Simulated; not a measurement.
# BaMn2: one candidate structure, part 3 of 4

Aim: relax BaMn2 from this start, cubic Laves (C15) type (Fd-3m, No. 227), and see where it ends.

DFT PBE, scalar-relativistic, plane waves, PAW.

## (4) Changed: xc_grid 1, dr2_threshold 1.0e-08

Contents of input.yaml:

```yaml
crystal:
  lattice:
    - [0.0, 4.1359898814, 4.1359898814]
    - [4.1359898814, 0.0, 4.1359898814]
    - [4.1359898814, 4.1359898814, 0.0]
  atoms:
    - { symbol: Ba, position: [0.0, 0.0, 0.0], spin: -0.13 }
    - { symbol: Ba, position: [0.25, 0.25, 0.25], spin: -0.13 }
    - { symbol: Mn, position: [0.625, 0.625, 0.625], spin: 3.67 }
    - { symbol: Mn, position: [0.125, 0.625, 0.625], spin: 3.67 }
    - { symbol: Mn, position: [0.625, 0.625, 0.125], spin: 3.67 }
    - { symbol: Mn, position: [0.625, 0.125, 0.625], spin: 3.67 }
basis:
  ecutwfc: 420
  xc_grid: 1
kpoints:
  mp_grid: { grid: [8, 8, 8] }
hamiltonian:
  xc: pbe
scf:
  occupations: { method: gaussian, width: 0.1 }
  convergence: { dr2_threshold: 1.0e-08 }
output:
  forces: true
  eigenvalues: true
  stress: true
magnetization:
  spin_polarized: true
```

On the command line:

```console
$ dft run input.yaml --threads 1 --pin off --max-ram 2560MiB --backend cpu --events-out ev --progress --plain --runs-dir out
```

Standard output:

```text
Warning: output.stress: scf.convergence.dr2_threshold = 1e-8 eV is looser than the 6e-10 eV advised for a printed stress (1e-10 eV for each atom of the cell: 6). What an SCF threshold leaves in a stress goes as its square root, and in the free energy as the threshold itself, and one threshold admits the most on a small cell: of the crystals measured, under no hybrid functional and no lock of the moments, on runs that ended without the residual-converged pass, on stresses that held no estimate of that error, the worst erred by over 100 MPa in a component at 1e-7 eV an atom and by under 5 at 1e-10. Set scf.convergence.dr2_threshold to 6e-10 eV or tighter. The threshold is an SCF's pass mark: one that does not reach it within its budget of iterations ends unconverged, or closes short of it on a stop that the run arms, and scf.convergence.dr2_threshold's page says what that costs each kind of run
Warning: RAYON_NUM_THREADS=1 ignored (pool sized by the plan → 1); use --threads N
Engine: dft, x86_64-unknown-linux-gnu
Pseudopotentials: kind: paw
Pseudopotential: Ba, paw, valence charge 10, recommended cutoff 420 eV (normal), Ba.paw
Pseudopotential: Mn, paw, valence charge 15, recommended cutoff 420 eV (normal), Mn.paw
Functional definition: PBE
  parameter kappa = 0.804
  parameter beta = 0.06672455060314922
  exchange = pbe_x(kappa = kappa, mu = beta*pi^2/3)
  correlation = pbe_c(beta = beta)
Crystal: 6 atoms, lattice volume = 141.504 Å³
Basis set: ecut = 420 eV, 2733 PW (Γ)
Bands: 57, of which v1, the nominal top of the filled ones, is band 40 counted from 1 (39 counted from 0)
Symmetry: 48 space group operations
Space group: Fd-3m (ITA 227), of the structure as read, at distance tolerance 5.2e-5 Å
Magnetic group: BNS 227.128 (UNI 1630), of the structure as read, at distance tolerance 5.2e-5 Å
k-points: 29 of 512
Non-local potential: Ba, projectors of the file, l = 0: 3, l = 1: 2, l = 2: 2, l = 3: 2
Non-local potential: Mn, projectors of the file, l = 0: 3, l = 1: 2, l = 2: 3, l = 3: 1
PAW form: soft (Blöchl's): semilocal exchange-correlation on the pseudo side does not see the compensation charge
PAW one-centre angular grid: Ba, 194 points (default); XC on 64 Gauss nodes
PAW one-centre angular grid: Mn, 590 points (default); XC on 64 Gauss nodes
Initial density: superposition of atomic densities (chi_scale 0.1, normalization cell, long waves kept (reshape's long-wave potential 0.00 eV rms))
Starting moments: Σ|m| = 14.94 μB on 6 of 6 sites
Initial wavefunctions: pseudopotential atomic-orbital guess
Functional: x = pbe(κ = 0.804, μ = 0.2195149727645171), c = pbe(β = 0.06672455060314922)
SCF iter   1: F=—  HF=-27491.078495 eV  |F-HF|=—  |Δ(HF+E_count)|=         —  Δρ=3.81e-2 (↑3.42e-2 ↓3.81e-2)  dr2=9.28e0  dr2_m=6.65e-2  M=14.344 μB ∫|m|=15.372 μB  β_m=0.30  ethr=3.10e-3  ⟨swp⟩=9.4  Hψ=15175  notcnv=0
Mixer restart at iter 1: flushing history
preconditioner: auto → Kerker (q_TF=auto, 2.481 Å⁻¹)  [metal: Δε(μ)=0.000 eV  Ē_g=7.202 eV  σ=0.100 eV  W_gap=0.00  n_scr=26 (ndim 8)  ℏωp=20.7 eV  f_vac=0.000  D(μ)=10.54/eV (n_scr^D=112)]
spin=Collinear: Kerker preconditioning applied to the charge; magnetization (m = ρ↑ − ρ↓) channel mixes plain (no charge-response kernel on spin).
SCF iter   2: F=—  HF=-27488.818248 eV  |F-HF|=—  |Δ(HF+E_count)|=    2.26e0  Δρ=2.12e-2 (↑1.26e-2 ↓2.12e-2)  dr2=1.11e0  dr2_m=2.97e-1  M=14.581 μB ∫|m|=15.764 μB  β_m=0.34  ethr=3.10e-3  ⟨swp⟩=3.4  Hψ=6598  notcnv=0  defer=267
SCF iter   3: F=—  HF=-27488.874231 eV  |F-HF|=—  |Δ(HF+E_count)|=   5.60e-2  Δρ=1.48e-2 (↑1.48e-2 ↓9.03e-3)  dr2=2.12e-1  dr2_m=1.40e-1  M=14.470 μB ∫|m|=15.696 μB  β_m=0.60  ethr=1.39e-3  ⟨swp⟩=2.1  Hψ=5029  notcnv=0  defer=262
SCF iter   4: F=—  HF=-27489.558052 eV  |F-HF|=—  |Δ(HF+E_count)|=   6.84e-1  Δρ=8.86e-3 (↑8.86e-3 ↓4.83e-3)  dr2=1.85e-1  dr2_m=9.46e-3  M=14.146 μB ∫|m|=15.440 μB  β_m=0.80  ethr=2.65e-4  ⟨swp⟩=2.9  Hψ=6347  notcnv=0  defer=259
SCF iter   5: F=—  HF=-27489.815363 eV  |F-HF|=—  |Δ(HF+E_count)|=   2.57e-1  Δρ=3.33e-3 (↑3.33e-3 ↓6.91e-4)  dr2=2.16e-2  dr2_m=3.91e-3  M=14.036 μB ∫|m|=15.339 μB  β_m=0.90  ethr=2.32e-4  ⟨swp⟩=2.4  Hψ=5005  notcnv=0  defer=259
SCF iter   6: F=—  HF=-27489.824496 eV  |F-HF|=—  |Δ(HF+E_count)|=   9.13e-3  Δρ=2.07e-3 (↑2.07e-3 ↓8.25e-4)  dr2=1.42e-2  dr2_m=5.63e-4  M=14.028 μB ∫|m|=15.342 μB  β_m=0.95  ethr=2.70e-5  ⟨swp⟩=1.3  Hψ=3818  notcnv=0  defer=259
SCF iter   7: F=—  HF=-27489.824277 eV  |F-HF|=—  |Δ(HF+E_count)|=   2.19e-4  Δρ=3.17e-4 (↑3.17e-4 ↓2.36e-4)  dr2=6.55e-5  dr2_m=8.47e-5  M=14.025 μB ∫|m|=15.358 μB  β_m=0.97  ethr=1.77e-5  ⟨swp⟩=2.0  Hψ=5052  notcnv=0  defer=271
SCF iter   8: F=—  HF=-27489.824358 eV  |F-HF|=—  |Δ(HF+E_count)|=   8.07e-5  Δρ=1.62e-4 (↑3.84e-5 ↓1.62e-4)  dr2=4.88e-5  dr2_m=1.08e-5  M=14.022 μB ∫|m|=15.369 μB  β_m=0.99  ethr=8.19e-8  ⟨swp⟩=2.2  Hψ=5829  notcnv=0  defer=276
SCF iter   9: F=—  HF=-27489.824382 eV  |F-HF|=—  |Δ(HF+E_count)|=   2.40e-5  Δρ=7.74e-5 (↑3.44e-5 ↓7.74e-5)  dr2=1.63e-5  dr2_m=9.85e-7  M=14.021 μB ∫|m|=15.373 μB  β_m=0.99  ethr=6.10e-8  ⟨swp⟩=2.3  Hψ=5126  notcnv=0  defer=272
SCF iter  10: F=—  HF=-27489.824383 eV  |F-HF|=—  |Δ(HF+E_count)|=   1.28e-6  Δρ=2.05e-5 (↑8.48e-6 ↓2.05e-5)  dr2=2.25e-7  dr2_m=2.35e-7  M=14.021 μB ∫|m|=15.374 μB  β_m=1.00  ethr=2.04e-8  ⟨swp⟩=2.0  Hψ=4573  notcnv=0  defer=271
SCF iter  11: F=—  HF=-27489.824383 eV  |F-HF|=—  |Δ(HF+E_count)|=   2.45e-7  Δρ=4.81e-6 (↑2.58e-6 ↓4.81e-6)  dr2=2.51e-8  dr2_m=1.43e-8  M=14.021 μB ∫|m|=15.374 μB  β_m=1.00  ethr=2.82e-10  ⟨swp⟩=2.0  Hψ=5743  notcnv=0  defer=271
SCF iter  12: F=—  HF=-27489.824383 eV  |F-HF|=—  |Δ(HF+E_count)|=   1.64e-8  Δρ=1.04e-6 (↑5.28e-7 ↓1.04e-6)  dr2=5.14e-9  dr2_m=1.17e-10  M=14.021 μB ∫|m|=15.374 μB  β_m=1.00  ethr=3.14e-11  ⟨swp⟩=2.0  Hψ=5575  notcnv=0  defer=271
SCF iter  13: F=-27489.824383 eV  HF=-27489.824383 eV  |F-HF|=2.55e-10  |Δ(HF+E_count)|=  2.00e-10  Δρ=2.85e-7 (↑2.21e-7 ↓2.85e-7)  dr2=3.80e-10  dr2_m=3.59e-12  M=14.021 μB ∫|m|=15.374 μB  ethr=6.42e-12  ⟨swp⟩=10.9  Hψ=14429  notcnv=0
SCF 1 converged in 13 iterations: F = -27489.824383 eV  dr2 = 3.80e-10
SCF converged after 13 iterations
Magnetization: 14.0209 μB (47.0104 up, 32.9896 down)
Absolute magnetization: 15.3756 μB (∫|ρ↑−ρ↓|, with the PAW one-centre terms)
Spin contamination: 0.8204 ħ² per cell (⟨S²⟩ above its minimum at these occupations)
Per-site moments (μB) at R_I (Å): [(-0.16648857861309876, 1.4146199278726275), (-0.16648857861309843, 1.4146199278726277), (3.58244013888229, 1.2063919279734647), (3.5824401388822906, 1.2063919279734647), (3.5824401388822893, 1.2063919279734647), (3.5824401388822893, 1.2063919279734647)]
Free energy (F): -27489.824383 eV
Harris-Foulkes:  -27489.824383 eV  (|F-HF|=2.55e-10)
Internal energy: -27489.761125 eV  (E = F + TS)
E sigma→0 (E₀):  -27489.792754 eV
Entropy (-TS):   -0.063259 eV (-10.543 meV/atom)
Fermi energy:    11.539951 eV
--- Per-component energies (eV) ---
  E_band       = -1182.693800
  E_kinetic    = 1543.757749
  E_local      = -10403.604472  (includes V_loc(G=0)·N_el)
  E_nonlocal   = 1111.573662
  E_hartree    = 4351.469370
  E_xc         = -782.281246
  E_vxc        = -841.988324  (∫ρ·V_xc dr)
  E_paw        = -15670.559605  (= ΣΔE_a)
  E_vpaw       = -1295.373462  (= ΣTr[D̂ρ^β])
  E_aug_tail   = -0.000043  (compensation charges beyond the density's cutoff)
  E_ewald      = -7640.116540
  E_smearing   = -0.063259  (= −TS)
  E_closure    = -0.000000  (closes the sum)
  Σ components = -27489.824383   (vs F -27489.824383, Δ=0.00e0)
--- Forces (eV/Å), atoms counted from 1 ---
  atom   1  Ba    -0.00000000    -0.00000000    -0.00000000
  atom   2  Ba    -0.00000000    -0.00000000    -0.00000000
  atom   3  Mn     0.00000000    -0.00000000    -0.00000000
  atom   4  Mn     0.00000000    -0.00000000    -0.00000000
  atom   5  Mn     0.00000000    -0.00000000    -0.00000000
  atom   6  Mn     0.00000000    -0.00000000     0.00000000
  max |Σ_I F_I| component: 1.04e-17 eV/Å
--- Stress (GPa, compression-positive) ---
       -0.002860       0.000000       0.000000
        0.000000      -0.002860      -0.000000
       -0.000000       0.000000      -0.002860
  P = ⅓ Tr σ = -0.0029 GPa (-0.029 kbar)
--- Band table (eV; the first three rows and the last of 58) ---
  k-point 0 ↑: bands = ["-69.2926", "-69.2811", "-69.2811", "-69.2811", "-38.1329", "-38.1329", "-38.1316", "-38.1316", "-38.1316", "-38.0955", "-38.0955", "-38.0955", "-37.9300", "-37.8317", "-37.8317", "-37.8317", "-16.1208", "-15.7641", "-1.7164", "-1.7164", "-1.7164", "-0.9831", "-0.9831", "-0.9831", "5.8341", "8.1474", "8.1474", "8.1474", "8.2855", "8.7033", "8.7033", "8.9678", "8.9678", "8.9678", "9.7028", "9.7028", "9.7028", "9.8285", "9.8285", "9.9475", "9.9475", "9.9475", "10.6156", "10.6156", "10.6156", "11.0699", "11.0699", "11.5374", "12.0404", "12.0404", "12.0404", "13.2854", "13.2854", "13.2854", "16.8733", "16.8733", "16.8733"]
  k-point 1 ↑: bands = ["-69.2923", "-69.2814", "-69.2811", "-69.2811", "-38.1326", "-38.1326", "-38.1313", "-38.1305", "-38.1305", "-38.0967", "-38.0967", "-38.0955", "-37.9273", "-37.8347", "-37.8319", "-37.8319", "-16.1109", "-15.7746", "-1.7328", "-1.7328", "-1.7236", "-0.9874", "-0.9636", "-0.9636", "5.9828", "8.1715", "8.1715", "8.1799", "8.3413", "8.7220", "8.7220", "8.9161", "8.9552", "8.9552", "9.6517", "9.6517", "9.6984", "9.8155", "9.8155", "9.8964", "9.9129", "9.9129", "10.4333", "10.4333", "10.6156", "11.0706", "11.3108", "11.3108", "11.8115", "12.1271", "12.1271", "13.3493", "13.3493", "13.8258", "16.7361", "16.7361", "16.9450"]
  k-point 2 ↑: bands = ["-69.2914", "-69.2823", "-69.2811", "-69.2811", "-38.1324", "-38.1324", "-38.1307", "-38.1268", "-38.1268", "-38.1003", "-38.1003", "-38.0955", "-37.9199", "-37.8429", "-37.8322", "-37.8322", "-16.0838", "-15.8027", "-1.7692", "-1.7692", "-1.7557", "-0.9770", "-0.9202", "-0.9202", "6.3777", "8.2172", "8.2355", "8.2355", "8.5231", "8.7793", "8.7793", "8.7814", "8.9466", "8.9466", "9.5333", "9.5333", "9.6876", "9.7383", "9.7523", "9.7523", "9.8542", "9.8542", "10.1558", "10.1558", "10.1970", "10.6155", "11.6229", "11.7123", "11.7123", "12.2833", "12.2833", "13.5435", "13.5435", "14.6370", "16.5488", "16.5488", "16.8783"]
  k-point 28 ↓: bands = ["-65.5015", "-65.5015", "-65.4950", "-65.4950", "-34.3597", "-34.3597", "-34.3526", "-34.3526", "-34.3400", "-34.3400", "-34.3301", "-34.3301", "-34.2861", "-34.2861", "-34.2326", "-34.2326", "-16.0151", "-16.0151", "-2.1043", "-2.1043", "-1.4934", "-1.4934", "-0.8483", "-0.8483", "8.3913", "8.3913", "10.3210", "10.3210", "10.6086", "10.6086", "11.2459", "11.2459", "11.5377", "11.5377", "11.6605", "11.6605", "12.0278", "12.0278", "12.1667", "12.1667", "12.4562", "12.4562", "12.8684", "12.8684", "13.3459", "13.3459", "13.6559", "13.6559", "14.3901", "14.3901", "14.6540", "14.6540", "15.2234", "15.2234", "16.1588", "16.1588", "16.2990"]
```

Wall time 35 s (1 thread of Intel Xeon Platinum 8488C (Sapphire Rapids), shared host); peak memory 0.7 GiB.

| run | ending | energy change | pressure (GPa) | gap (eV) | abs. moment (μB) | force (eV/Å) | cycles | time |
| --- | --- | --- | --- | --- | --- | --- | --- | --- |
| step 3 | converged | 0 | 0.0 | 0.00 | 15.38 | 0.00 | - | 2.5 min |
| variant | converged | 0.0 meV/atom | 0.0 | 0.00 | 15.38 | 0.00 | 13 | 35 s |

Changing the numerical grids and convergence setting hardly moves the energy: 0.0 meV/atom.

## (5) Second relaxation

Contents of input.yaml:

```yaml
crystal:
  lattice:
    - [0.0, 4.1359898814, 4.1359898814]
    - [4.1359898814, 0.0, 4.1359898814]
    - [4.1359898814, 4.1359898814, 0.0]
  atoms:
    - { symbol: Ba, position: [0.0, 0.0, 0.0], spin: -0.18 }
    - { symbol: Ba, position: [0.25, 0.25, 0.25], spin: -0.18 }
    - { symbol: Mn, position: [0.625, 0.625, 0.625], spin: 3.94 }
    - { symbol: Mn, position: [0.125, 0.625, 0.625], spin: 3.94 }
    - { symbol: Mn, position: [0.625, 0.625, 0.125], spin: 3.94 }
    - { symbol: Mn, position: [0.625, 0.125, 0.625], spin: 3.94 }
basis:
  ecutwfc: 420
kpoints:
  mp_grid: { grid: [8, 8, 8] }
hamiltonian:
  xc: pbe
scf:
  occupations: { method: gaussian, width: 0.1 }
output:
  forces: true
  stress: true
  eigenvalues: true
  populations: true
  write_density: true
  write_potential: true
  elf: true
  volumetric_format: npy
magnetization:
  spin_polarized: true
relax:
  adjacent_minimum: "off"
  f_tol: 0.01
  max_steps: 80
  cell: { stress_tol: 0.05 }
```

On the command line:

```console
$ dft run input.yaml --threads 1 --pin off --max-ram 2560MiB --backend cpu --events-out ev --progress --plain --runs-dir out
```

Standard output (excerpt; [...] marks lines left out):

```text
Warning: RAYON_NUM_THREADS=1 ignored (pool sized by the plan → 1); use --threads N
[...]
[... 4 set-up lines as earlier in the session ...]
[...]
Crystal: 6 atoms, lattice volume = 141.504 Å³
[...]
    - { symbol: Mn, position: [0.1250000000000001, 0.625, 0.625] }
    - { symbol: Mn, position: [0.625, 0.625, 0.1250000000000001] }
    - { symbol: Mn, position: [0.625, 0.1250000000000001, 0.625] }
--- Löwdin populations: 6 sites ---
  site symbol       q [e]    m [muB]
     0     Ba      8.7870    -0.0670
     1     Ba      8.7870    -0.0670
     2     Mn     15.0017     3.7390
     3     Mn     15.0017     3.7390
     4     Mn     15.0017     3.7390
     5     Mn     15.0017     3.7390
  spilling = 0.030241 (of n_electrons = 80.000000)
```

It took 71 s on 1 thread of Intel Xeon Platinum 8488C (Sapphire Rapids), shared host; peak memory 0.72 GiB.

The steps of the relaxation:

```csv
step,energy from step 1 (eV/cell),largest force component (eV/Å),pressure (GPa),volume (Å³)
1,0.0000,0.0000,0.00,141.50
2,0.0000,0.0000,0.00,141.50
```

Step 1 is the start. Step 2 repeats the geometry before it on a plane-wave basis chosen anew for that cell, so its energy need not be comparable with the rows above.

Lengths and angles in the start's conventional setting:

|  | before | after | change |
| --- | --- | --- | --- |
| a (Å) | 8.272 | 8.272 | 0.0 % |
| b (Å) | 8.272 | 8.272 | 0.0 % |
| c (Å) | 8.272 | 8.272 | 0.0 % |
| volume (Å³/atom) | 23.58 | 23.58 | 0.0 % |
| shortest distance (Å) | 2.925 | 2.925 | 0.0 % |
| space group (0.01 Å) | Fd-3m | Fd-3m | same |

Forces and stress were held to the start's 48 operations: a distortion of lower symmetry was not tested.

Site by site:

| atom | moment in the atom's sphere (μB) | Löwdin electrons |
| --- | --- | --- |
| Ba1 | -0.17 | 8.79 |
| Ba2 | -0.17 | 8.79 |
| Mn3 | 3.58 | 15.00 |
| Mn4 | 3.58 | 15.00 |
| Mn5 | 3.58 | 15.00 |
| Mn6 | 3.58 | 15.00 |

The Löwdin counts miss 2.42 of the 80 electrons, which the atomic orbitals do not span, so they are no charges.

Axes a, b and c in the maps are those of this run's conventional cell (a, b, c = 8.272, 8.272, 8.272 Å).

Density in a lattice plane of the grid's cell (edges 8.27 and 8.27 Å, at 0.125 of the third edge), which holds Mn.

Ten even steps from ' ' (0.08 e/Å³) to '@' (20.31 e/Å³):
```
                  ..                            
                ++@@++                          
                ++@@++                          
                  ....                          
                                                
    ....                                        
    ++@@++                                      
    ++@@++                                      
      ..                                        
                                                
                                          ..    
                                        ++@@++  
                                        ++@@++  
                                          ....  
                                                
                            ....                
                            ++@@++              
                            ++@@++              
                              ..                
                                                
```
Columns run along the first of these edges and rows up along the second, over one cell in 24 and 20 even steps from the bottom left corner. Atoms in the plane (fractional): Mn at (0.12, 0.62), Mn at (0.62, 0.12), Mn at (0.38, 0.88), Mn at (0.88, 0.38).

ELF in the same plane.

Ten even steps from ' ' (0.06) to '@' (0.85):
```
%%**--....::....==++--....------::::..    ..==##
==::....::::..==%%@@%%--..--==::....        ..--
  ....::==--..--%%@@%%==..::::....::----..      
..::::------::..==++==....::....--**%%##==..    
::........::--::........::::  ..++%%@@%%++..  ::
....==++==..::------::::..    ..==##%%**--....::
..==%%@@%%--..--==::....        ..--==::....::::
..--%%@@%%==..::::....::==--..        ....::==--
....--++==....::....--**%%##==..    ..::::------
--::........::::  ..++%%@@%%++..  ::::........::
..------::::..    ..==##%%**--....::....==++--..
..--==::....        ..--==::....::::..==%%@@%%--
..::::....::----..        ....::==--..--%%@@%%==
..::....--**%%##==..    ..::::------::..==++==..
::::  ..++%%@@%%++..  ::::........::--::........
..    ..==##%%**--....::....==++==..::------::::
        ..--==::....::::..==%%@@%%--..--==::....
==--..        ....::==--..--%%@@%%==..::::....::
%%##==..    ..::::------....--++==....::....--**
@@%%++..  ::::........::--::........::::  ..++%%
```
Columns run along the first of these edges and rows up along the second, over one cell in 24 and 20 even steps from the bottom left corner. Atoms in the plane (fractional): Mn at (0.12, 0.62), Mn at (0.62, 0.12), Mn at (0.38, 0.88), Mn at (0.88, 0.38).

Both are smooth fields of the valence electrons: close to the nuclei they are not physical.

Spin density (up less down) in a lattice plane of the grid's cell (edges 8.27 and 8.27 Å, at 0.125 of the third edge), which holds Mn.

Ten even steps from '0' (-0.02 e/Å³) to '9' (5.01 e/Å³):
```
000000001110000000000000
000000015951000000000000
000000015951000000000000
000000001110000000000000
000000000000000000000000
001110000000000000000000
015951000000000000000000
015951000000000000000000
001110000000000000000000
000000000000000000000000
000000000000000000001110
000000000000000000015951
000000000000000000015951
000000000000000000001110
000000000000000000000000
000000000000001110000000
000000000000015951000000
000000000000015951000000
000000000000001110000000
000000000000000000000000
```
Columns run along the first of these edges and rows up along the second, over one cell in 24 and 20 even steps from the bottom left corner. Atoms in the plane (fractional): Mn at (0.12, 0.62), Mn at (0.62, 0.12), Mn at (0.38, 0.88), Mn at (0.88, 0.38).

Maxima of ELF outside the ion cores: 0.53 between the atoms, 1.8 Å from Mn.

(Continued in part 4 of 4.)
